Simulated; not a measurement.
# Ta2C: energies, forces and stress near the listed structure

Aim: see how energy, forces, stress and gap of Ta2C answer to further strains and shifts, swapped elements, distortions that keep the symmetry. Nothing is relaxed unless a step says so.

Method: DFT PBEsol, scalar-relativistic, plane waves, PAW.

1 further run of the same task is left out (set aside as unsound or not needed).

**1. The system as given**

It takes space group P-3m1 (No. 164, trigonal). The conventional cell has a = 3.106 Å, b = 3.106 Å, c = 4.946 Å, α = 90.00°, β = 90.00°, γ = 120.00°. Around Ta (site symmetry 3m) lie 3 C at 2.18 Å. Around C (site symmetry -3m) lie 6 Ta at 2.18 Å.

Structure file:

```
Ta C
1.0
     3.10590    0.00000    0.00000
    -1.55295    2.68979    0.00000
     0.00000    0.00000    4.94640
Ta C
2 1
Direct
  0.33333 0.66667 0.25201
  0.66667 0.33333 0.74799
  0.00000 0.00000 0.00000
```

The structure comes from the Crystallography Open Database.

**2. Substitution of an element, cell strained: Ta → Au, first probe**

Against the listed cell: Au takes all sites of Ta, and lengths are scaled by 0.902 as a first guess of the size; strain xx, yy, zz, yz, xz, xy = -3.0, -3.0, +3.0, +0.0, +0.0, +0.0 %; atoms moved by 0.03 Å root mean square, at most 0.04 Å.

Contents of input.yaml:

```yaml
crystal:
  lattice:
    - [2.7165727334, 0.0, 0.0]
    - [-1.3582863667, 2.3526209984, 0.0]
    - [0.0, 0.0, 4.5940397716]
  atoms:
    - { symbol: Au, position: [0.3333333333, 0.6666666667, 0.2594380984] }
    - { symbol: Au, position: [0.6666666667, 0.3333333333, 0.7405619016] }
    - { symbol: C, position: [0.0, 0.0, 0.0] }
basis:
  ecutwfc: 420
kpoints:
  mp_grid: { grid: [9, 9, 4] }
hamiltonian:
  xc: pbesol
scf:
  occupations: { method: gaussian, width: 0.1 }
output:
  forces: true
  stress: true
  eigenvalues: true
```

The program printed, cut to the lines that bear on the results:

```text
[...]
SCF converged after 7 iterations
Free energy (F): -26251.754771 eV
[...]
E sigma→0 (E₀):  -26251.751422 eV
Entropy (-TS):   -0.006698 eV (-2.233 meV/atom)
Fermi energy:    30.155508 eV
[...]
--- Forces (eV/Å), atoms counted from 1 ---
  atom   1  Au    -0.00000000     0.00000000     7.34166904
  atom   2  Au     0.00000000    -0.00000000    -7.34166904
  atom   3  C     -0.00000000    -0.00000000     0.00000000
[...]
--- Stress (GPa, compression-positive) ---
      168.254634       0.000000       0.000000
        0.000000     168.254634       0.000000
        0.000000       0.000000     168.445222
  P = ⅓ Tr σ = 168.3182 GPa (1683.182 kbar)
--- Band table (eV; the first three rows and the last of 43) ---
  k-point 0: bands = ["-78.3122", "-78.2882", "-30.0329", "-29.6534", "-29.6534", "-29.6403", "-29.6038", "-29.6038", "11.3106", "16.7956", "20.4402", "20.4402", "21.1354", "22.1520", "22.1520", "22.4621", "23.0638", "23.0638", "24.1648", "24.1648", "26.9341", "33.1576", "33.1576", [...]
[...]
```

Run time: 1 s. Hardware: 1 thread of an x86-64 CPU, shared host; peak memory 0.37 GiB.

**3. Substitution of an element, cell strained: Ta → Au**

Changes to input.yaml since step 2:

```diff
@@ -12,3 +12,3 @@
 kpoints:
-  mp_grid: { grid: [9, 9, 4] }
+  mp_grid: { grid: [18, 18, 10] }
 hamiltonian:
@@ -21 +21,2 @@
   eigenvalues: true
+  populations: true
```

The program printed, cut to the lines that bear on the results:

```text
Warning: RAYON_NUM_THREADS=1 ignored (pool sized by the plan → 1); use --threads N
[...]
Pseudopotentials: kind: paw
Pseudopotential: Au, paw, valence charge 19, recommended cutoff 420 eV (normal), Au.paw
Pseudopotential: C, paw, valence charge 4, recommended cutoff 420 eV (normal), C.paw
Functional definition: PBEsol
[...]
Crystal: 3 atoms, lattice volume = 29.361 Å³
Basis set: ecut = 420 eV, 573 PW (Γ), exchange–correlation on 40×40×64 points (8 copies of the dense FFT grid, shifted against one another)
Bands: 26, of which v1, the nominal top of the filled ones, is band 21 counted from 1 (20 counted from 0)
Symmetry: 12 space group operations
Space group: P-3m1 (ITA 164), of the structure as read, at distance tolerance 3.1e-5 Å
k-points: 330 of 3240
[...]
SCF iter   1: F=—  HF=-26251.768636 eV  |F-HF|=—  |Δ(HF+E_count)|=         —  Δρ=1.51e-2  dr2=1.14e-1  ethr=1.77e-3  ⟨swp⟩=5.2  Hψ=33456  notcnv=0
[...]
SCF iter   7: F=-26251.742825 eV  HF=-26251.742825 eV  |F-HF|=3.80e-9  |Δ(HF+E_count)|=   1.96e-8  Δρ=6.44e-6  dr2=1.06e-8  ethr=2.38e-10  ⟨swp⟩=7.7  Hψ=34617  notcnv=0
[...]
SCF converged after 7 iterations
Free energy (F): -26251.742825 eV
[...]
E sigma→0 (E₀):  -26251.739868 eV
Entropy (-TS):   -0.005914 eV (-1.971 meV/atom)
Fermi energy:    30.150746 eV
[...]
--- Forces (eV/Å), atoms counted from 1 ---
  atom   1  Au    -0.00000000     0.00000000     7.30225989
  atom   2  Au     0.00000000    -0.00000000    -7.30225989
  atom   3  C     -0.00000000    -0.00000000     0.00000000
[...]
--- Stress (GPa, compression-positive) ---
      169.087299       0.000000       0.000000
        0.000000     169.087299       0.000000
        0.000000       0.000000     168.158386
  P = ⅓ Tr σ = 168.7777 GPa (1687.777 kbar)
--- Band table (eV; the first three rows and the last of 330) ---
[... band rows left out ...]
[...]
--- Löwdin populations: 3 sites ---
  site symbol       q [e]
     0     Au     18.1892
     1     Au     18.1892
     2      C      5.2252
  spilling = 0.009439 (of n_electrons = 42.000000)
```

It took 6.7 s on 1 thread of an x86-64 CPU, shared host; peak memory 0.5 GiB.

Per atom:

```tsv
atom	Löwdin electrons
Au1	18.19
Au2	18.19
C3	5.23
```

The Löwdin counts miss 0.40 of the 42 electrons, which the atomic orbitals do not span, so they are no charges.

**4. A distortion that keeps the symmetry**

What differs from the listed cell: strain xx, yy, zz, yz, xz, xy = -1.5, -1.5, -7.5, +0.0, +0.0, +0.0 %; atoms moved by 0.10 Å root mean square, at most 0.12 Å.

Contents of input.yaml:

```yaml
crystal:
  lattice:
    - [3.0592811654, 0.0, 0.0]
    - [-1.5296405827, 2.6494152065, 0.0]
    - [0.0, 0.0, 4.575370536]
  atoms:
    - { symbol: Ta, position: [0.3333333333, 0.6666666667, 0.2272496719] }
    - { symbol: Ta, position: [0.6666666667, 0.3333333333, 0.7727503281] }
    - { symbol: C, position: [0.0, 0.0, 0.0] }
basis:
  ecutwfc: 420
kpoints:
  mp_grid: { grid: [15, 15, 8] }
hamiltonian:
  xc: pbesol
scf:
  occupations: { method: gaussian, width: 0.1 }
output:
  forces: true
  stress: true
  eigenvalues: true
  populations: true
```

The program printed, cut to the lines that bear on the results:

```text
Warning: RAYON_NUM_THREADS=1 ignored (pool sized by the plan → 1); use --threads N
[...]
[... 1 set-up line as earlier in the session ...]
Pseudopotential: Ta, paw, valence charge 13, recommended cutoff 420 eV (normal), Ta.paw
[... 2 set-up lines as earlier in the session ...]
[...]
Crystal: 3 atoms, lattice volume = 37.085 Å³
Basis set: ecut = 420 eV, 735 PW (Γ), exchange–correlation on 48×48×64 points (8 copies of the dense FFT grid, shifted against one another)
Bands: 19, of which v1, the nominal top of the filled ones, is band 15 counted from 1 (14 counted from 0)
[... 1 set-up line as earlier in the session ...]
Space group: P-3m1 (ITA 164), of the structure as read, at distance tolerance 3.3e-5 Å
k-points: 192 of 1800
[...]
SCF iter   1: F=—  HF=-19860.325511 eV  |F-HF|=—  |Δ(HF+E_count)|=         —  Δρ=7.51e-3  dr2=1.67e-2  ethr=1.77e-3  ⟨swp⟩=5.6  Hψ=17426  notcnv=0
[...]
Free energy (F): -19860.320988 eV
[...]
E sigma→0 (E₀):  -19860.317438 eV
Entropy (-TS):   -0.007101 eV (-2.367 meV/atom)
Fermi energy:    20.369797 eV
[...]
--- Forces (eV/Å), atoms counted from 1 ---
  atom   1  Ta     0.00000000     0.00000000     5.75734460
  atom   2  Ta    -0.00000000    -0.00000000    -5.75734460
  atom   3  C     -0.00000000    -0.00000000     0.00000000
[...]
--- Stress (GPa, compression-positive) ---
       47.369991       0.000000       0.000000
        0.000000      47.369991       0.000000
        0.000000       0.000000      61.755566
  P = ⅓ Tr σ = 52.1652 GPa (521.652 kbar)
--- Band table (eV; the first three rows and the last of 192) ---
  k-point 0: bands = ["-46.8134", "-46.6263", "-14.2975", "-13.2421", "-13.2421", "-12.9749", "-12.9749", "-12.7246", "7.1330", "12.8545", "15.2347", "15.2347", "18.0589", "20.2973", "20.2973", "21.8061", "21.9662", "21.9662", "24.2090"]
[...]
--- Löwdin populations: 3 sites ---
  site symbol       q [e]
     0     Ta     12.5837
     1     Ta     12.5837
     2      C      4.6646
  spilling = 0.005603 (of n_electrons = 30.000000)
```

Wall time 4 s (1 thread of an x86-64 CPU, shared host); peak memory 0.45 GiB.

By site:

```tsv
atom	Löwdin electrons
Ta1	12.58
Ta2	12.58
C3	4.66
```

The Löwdin counts miss 0.17 of the 30 electrons, which the atomic orbitals do not span, so they are no charges.

**5. One element swapped, cell strained: C → Ge, first probe**

What differs from the listed cell: Ge takes all sites of C, and lengths are scaled by 1.063 as a first guess of the size; strain xx, yy, zz, yz, xz, xy = -5.5, -5.5, +3.5, +0.0, +0.0, +0.0 %; atoms moved by 0.03 Å root mean square, at most 0.04 Å.

Contents of input.yaml:

```yaml
crystal:
  lattice:
    - [3.1218360967, 0.0, 0.0]
    - [-1.5609180483, 2.7035893662, 0.0]
    - [0.0, 0.0, 5.4452059152]
  atoms:
    - { symbol: Ta, position: [0.3333333333, 0.6666666667, 0.2445819016] }
    - { symbol: Ta, position: [0.6666666667, 0.3333333333, 0.7554180984] }
    - { symbol: Ge, position: [0.0, 0.0, 0.0] }
basis:
  ecutwfc: 420
kpoints:
  mp_grid: { grid: [6, 6, 4] }
hamiltonian:
  xc: pbesol
scf:
  occupations: { method: gaussian, width: 0.1 }
output:
  forces: true
  stress: true
  eigenvalues: true
```

The program printed, cut to the lines that bear on the results:

```text
Warning: RAYON_NUM_THREADS=1 ignored (pool sized by the plan → 1); use --threads N
[...]
[... 2 set-up lines as earlier in the session ...]
Pseudopotential: Ge, paw, valence charge 14, recommended cutoff 420 eV (normal), Ge.paw
[... 1 set-up line as earlier in the session ...]
[...]
Crystal: 3 atoms, lattice volume = 45.958 Å³
Basis set: ecut = 420 eV, 895 PW (Γ), exchange–correlation on 48×48×80 points (8 copies of the dense FFT grid, shifted against one another)
Bands: 24, of which v1, the nominal top of the filled ones, is band 20 counted from 1 (19 counted from 0)
[... 1 set-up line as earlier in the session ...]
Space group: P-3m1 (ITA 164), of the structure as read, at distance tolerance 3.6e-5 Å
k-points: 24 of 144
[...]
SCF iter   1: F=—  HF=-23861.714313 eV  |F-HF|=—  |Δ(HF+E_count)|=         —  Δρ=7.70e-3  dr2=3.09e-2  ethr=1.77e-3  ⟨swp⟩=5.7  Hψ=2624  notcnv=0
[...]
SCF iter   7: F=-23861.704646 eV  HF=-23861.704646 eV  |F-HF|=2.64e-9  |Δ(HF+E_count)|=   9.72e-8  Δρ=3.44e-6  dr2=4.91e-9  ethr=2.50e-10  ⟨swp⟩=4.4  Hψ=2011  notcnv=0
[...]
SCF converged after 7 iterations
Free energy (F): -23861.704646 eV
[...]
E sigma→0 (E₀):  -23861.702052 eV
Entropy (-TS):   -0.005188 eV (-1.729 meV/atom)
Fermi energy:    19.367186 eV
[...]
--- Forces (eV/Å), atoms counted from 1 ---
  atom   1  Ta     0.00000000    -0.00000000     9.79909482
  atom   2  Ta    -0.00000000     0.00000000    -9.79909482
  atom   3  Ge    -0.00000000     0.00000000     0.00000000
[...]
--- Stress (GPa, compression-positive) ---
       80.718805       0.000000       0.000000
        0.000000      80.718805      -0.000000
        0.000000      -0.000000      59.507315
  P = ⅓ Tr σ = 73.6483 GPa (736.483 kbar)
--- Band table (eV; the first three rows and the last of 24) ---
[... band rows left out ...]
[...]
```

Wall time 0.91 s (1 thread of an x86-64 CPU, shared host); peak memory 0.39 GiB.

**6. One element swapped, cell strained: C → Ge**

Changes to input.yaml since step 5:

```diff
@@ -12,3 +12,3 @@
 kpoints:
-  mp_grid: { grid: [6, 6, 4] }
+  mp_grid: { grid: [15, 15, 8] }
 hamiltonian:
@@ -21 +21,2 @@
   eigenvalues: true
+  populations: true
```

The program printed, cut to the lines that bear on the results:

```text
Warning: RAYON_NUM_THREADS=1 ignored (pool sized by the plan → 1); use --threads N
[...]
[... 4 set-up lines as earlier in the session ...]
[...]
Crystal: 3 atoms, lattice volume = 45.958 Å³
Basis set: ecut = 420 eV, 895 PW (Γ), exchange–correlation on 48×48×80 points (8 copies of the dense FFT grid, shifted against one another)
Bands: 24, of which v1, the nominal top of the filled ones, is band 20 counted from 1 (19 counted from 0)
[... 2 set-up lines as earlier in the session ...]
k-points: 192 of 1800
[...]
SCF iter   1: F=—  HF=-23861.763787 eV  |F-HF|=—  |Δ(HF+E_count)|=         —  Δρ=7.61e-3  dr2=3.21e-2  ethr=1.77e-3  ⟨swp⟩=5.8  Hψ=21144  notcnv=0
[...]
SCF iter   7: F=-23861.754009 eV  HF=-23861.754009 eV  |F-HF|=3.00e-8  |Δ(HF+E_count)|=   1.03e-8  Δρ=5.87e-6  dr2=3.72e-8  ethr=2.50e-10  ⟨swp⟩=5.6  Hψ=18935  notcnv=0
[...]
SCF converged after 7 iterations
Free energy (F): -23861.754009 eV
[...]
E sigma→0 (E₀):  -23861.751063 eV
Entropy (-TS):   -0.005891 eV (-1.964 meV/atom)
Fermi energy:    19.363058 eV
[...]
--- Forces (eV/Å), atoms counted from 1 ---
  atom   1  Ta     0.00000000    -0.00000000     9.58911756
  atom   2  Ta    -0.00000000     0.00000000    -9.58911756
  atom   3  Ge     0.00000000     0.00000000     0.00000000
[...]
--- Stress (GPa, compression-positive) ---
       80.195228      -0.000000       0.000000
        0.000000      80.195228      -0.000000
        0.000000      -0.000000      59.632422
  P = ⅓ Tr σ = 73.3410 GPa (733.410 kbar)
--- Band table (eV; the first three rows and the last of 192) ---
[... band rows left out ...]
[...]
--- Löwdin populations: 3 sites ---
  site symbol       q [e]
     0     Ta     12.8540
     1     Ta     12.8540
     2     Ge     14.1207
  spilling = 0.004283 (of n_electrons = 40.000000)
```

Wall time 6 s (1 thread of an x86-64 CPU, shared host); peak memory 0.51 GiB.

Per atom:

```tsv
atom	Löwdin electrons
Ta1	12.85
Ta2	12.85
Ge3	14.12
```

The Löwdin counts miss 0.17 of the 40 electrons, which the atomic orbitals do not span, so they are no charges.

**7. A change within a subgroup**

Against the listed cell: strain xx, yy, zz, yz, xz, xy = +0.5, -4.0, +3.6, -2.3, +0.0, +0.0 %; atoms moved by 0.25 Å root mean square, at most 0.34 Å.

Contents of input.yaml:

```yaml
crystal:
  lattice:
    - [3.1199704657, 0.0, 0.0]
    - [-1.5599852329, 2.5826008493, -0.0624300013]
    - [0.0, -0.114805944, 5.123382192]
  atoms:
    - { symbol: Ta, position: [0.3253649506, 0.6507299013, 0.2703404409] }
    - { symbol: Ta, position: [0.7042710365, 0.4085420729, 0.6920655903] }
    - { symbol: C, position: [-0.0296359871, -0.0592719743, 0.0375939688] }
basis:
  ecutwfc: 420
kpoints:
  mp_grid: { grid: [14, 14, 8] }
hamiltonian:
  xc: pbesol
scf:
  occupations: { method: gaussian, width: 0.1 }
output:
  forces: true
  stress: true
  eigenvalues: true
  populations: true
```

The program printed, cut to the lines that bear on the results:

```text
Warning: RAYON_NUM_THREADS=1 ignored (pool sized by the plan → 1); use --threads N
[...]
[... 4 set-up lines as earlier in the session ...]
[...]
Crystal: 3 atoms, lattice volume = 41.260 Å³
Basis set: ecut = 420 eV, 793 PW (Γ), exchange–correlation on 48×48×72 points (8 copies of the dense FFT grid, shifted against one another)
Bands: 19, of which v1, the nominal top of the filled ones, is band 15 counted from 1 (14 counted from 0)
Symmetry: 2 space group operations
Space group: Cm (ITA 8), of the structure as read, at distance tolerance 3.5e-5 Å
k-points: 429 of 1568 (time reversal used)
[...]
Free energy (F): -19859.852061 eV
[...]
E sigma→0 (E₀):  -19859.849417 eV
Entropy (-TS):   -0.005288 eV (-1.763 meV/atom)
Fermi energy:    18.443367 eV
[...]
--- Forces (eV/Å), atoms counted from 1 ---
  atom   1  Ta     0.00000000    -0.29474470    -2.21225067
  atom   2  Ta     0.00000000    -1.27816512     4.88717162
  atom   3  C     -0.00000000     1.57291006    -2.67495388
[...]
--- Stress (GPa, compression-positive) ---
        9.051665      -0.000000      -0.000000
       -0.000000      11.127946       5.291016
       -0.000000       5.291015      -5.915688
  P = ⅓ Tr σ = 4.7546 GPa (47.546 kbar)
--- Band table (eV; the first three rows and the last of 429) ---
  k-point 0: bands = ["-49.4230", "-49.0549", "-16.4114", "-15.7061", "-15.5777", "-15.3634", "-15.3491", "-15.3102", "5.7950", "11.8939", "14.2142", "15.4829", "16.1357", "18.0830", "18.3481", "18.5889", "19.8928", "19.9296", "20.8903"]
[...]
--- Löwdin populations: 3 sites ---
  site symbol       q [e]
     0     Ta     12.5283
     1     Ta     12.5893
     2      C      4.7043
  spilling = 0.005937 (of n_electrons = 30.000000)
```

It took 16 s on 1 thread of an x86-64 CPU, shared host; peak memory 0.64 GiB.

Site by site:

```tsv
atom	Löwdin electrons
Ta1	12.53
Ta2	12.59
C3	4.70
```

The Löwdin counts miss 0.18 of the 30 electrons, which the atomic orbitals do not span, so they are no charges.

Sizes of the forces (eV/Å): Ta1 2.23, Ta2 5.05, C3 3.10.

**8. Summary of results**

```
step                                                case  energy (meV/atom)  pressure (GPa)  largest force (eV/Å)  gap on the mesh (eV)
   3  substitution of an element, cell strained: Ta → Au                n/a           168.8                  7.30                  0.00
   4                a distortion that keeps the symmetry               +0.0            52.2                  5.76                  0.00
   6          one element swapped, cell strained: C → Ge                n/a            73.3                  9.59                  0.00
   7                          a change within a subgroup            +156.0*             4.8                  5.05                  0.00
```

Energies are counted from step 4, with the smearing taken to zero; a star marks another k mesh, which can shift energies by itself, so starred rows don't rank against the others. Other atoms or functionals have another zero of energy (n/a). A gap of 0.00 means none on the mesh at this level.

In words: Among the distorted cells of the listed formula and level the largest force, 5.76 eV/Å, comes in step 4, shared by 2 atoms. The distorted cells of the listed formula and level show no gap on the mesh. The runs treat Au, Ta without spin-orbit coupling.
